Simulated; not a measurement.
Working through vertical energies of changing the electron count of GeH₄OS, SMILES [OH][GeH2][SH]

Program: an electronic-structure code, Python API.

The cells in order, each with its output:

```python
import dft as az

params = {
    "basis_set": "cc-pVDZ",
    "xc": "HF",
}


def total_energy(molecule, charge=0, unpaired=0):
    calc = (
        molecule.calculation()
        .basis(gaussian=params["basis_set"])
        .functional(params["xc"])
    )
    if charge:
        calc = calc.charge(charge)
    if unpaired:
        calc = calc.spin("collinear", total=unpaired)
    report = calc.run().report
    if report["published_state_doubts"]:
        print("  doubts:", report["published_state_doubts"])
    return report["free_energy_ev"]
```

```python
system = (
    az.Crystal.molecule()
    .atom("O", [-1.6197, -0.7545, -0.0212])
    .atom("Ge", [-0.1023, 0.1444, -0.0769])
    .atom("S", [1.4633, -1.1894, 0.683])
    .atom("H", [-2.2446, -0.0428, -0.3927])
    .atom("H", [0.2324, 0.5449, -1.5534])
    .atom("H", [-0.1786, 1.4342, 0.8062])
    .atom("H", [2.5106, -0.2049, 0.5094])
)
```

```python
# total-energy differences at one geometry
parent = total_energy(system, 0, 0)
cation = total_energy(system, 1, 1)
print(f"E(N)   = {parent:.5f} eV")
print(f"E(N-1) = {cation:.5f} eV  (1 unpaired)")
print(f"vertical ionisation energy {cation - parent:.3f} eV")
```

    E(N)   = -69391.36608 eV
    E(N-1) = -69382.55292 eV  (1 unpaired)
    vertical ionisation energy 8.813 eV

At this unrelaxed geometry removing an electron costs 8.81 eV.

These settings explore the input space; basis and method may be short of convergence. The geometry is a force-field or estimated start, not a minimum of this method, and the basis set is short of its limit. All parts are taken at fixed geometry, without zero-point energy. At an unrelaxed start these energies can be a whole eV from those at the minimum, and a small affinity can change sign. Hartree-Fock leaves correlation out, so bond, atomisation and ionisation energies come out well too low. Run time: 4.3 s on 1 thread of Arm Neoverse V1 (shared host), peak memory 0.26 GiB.
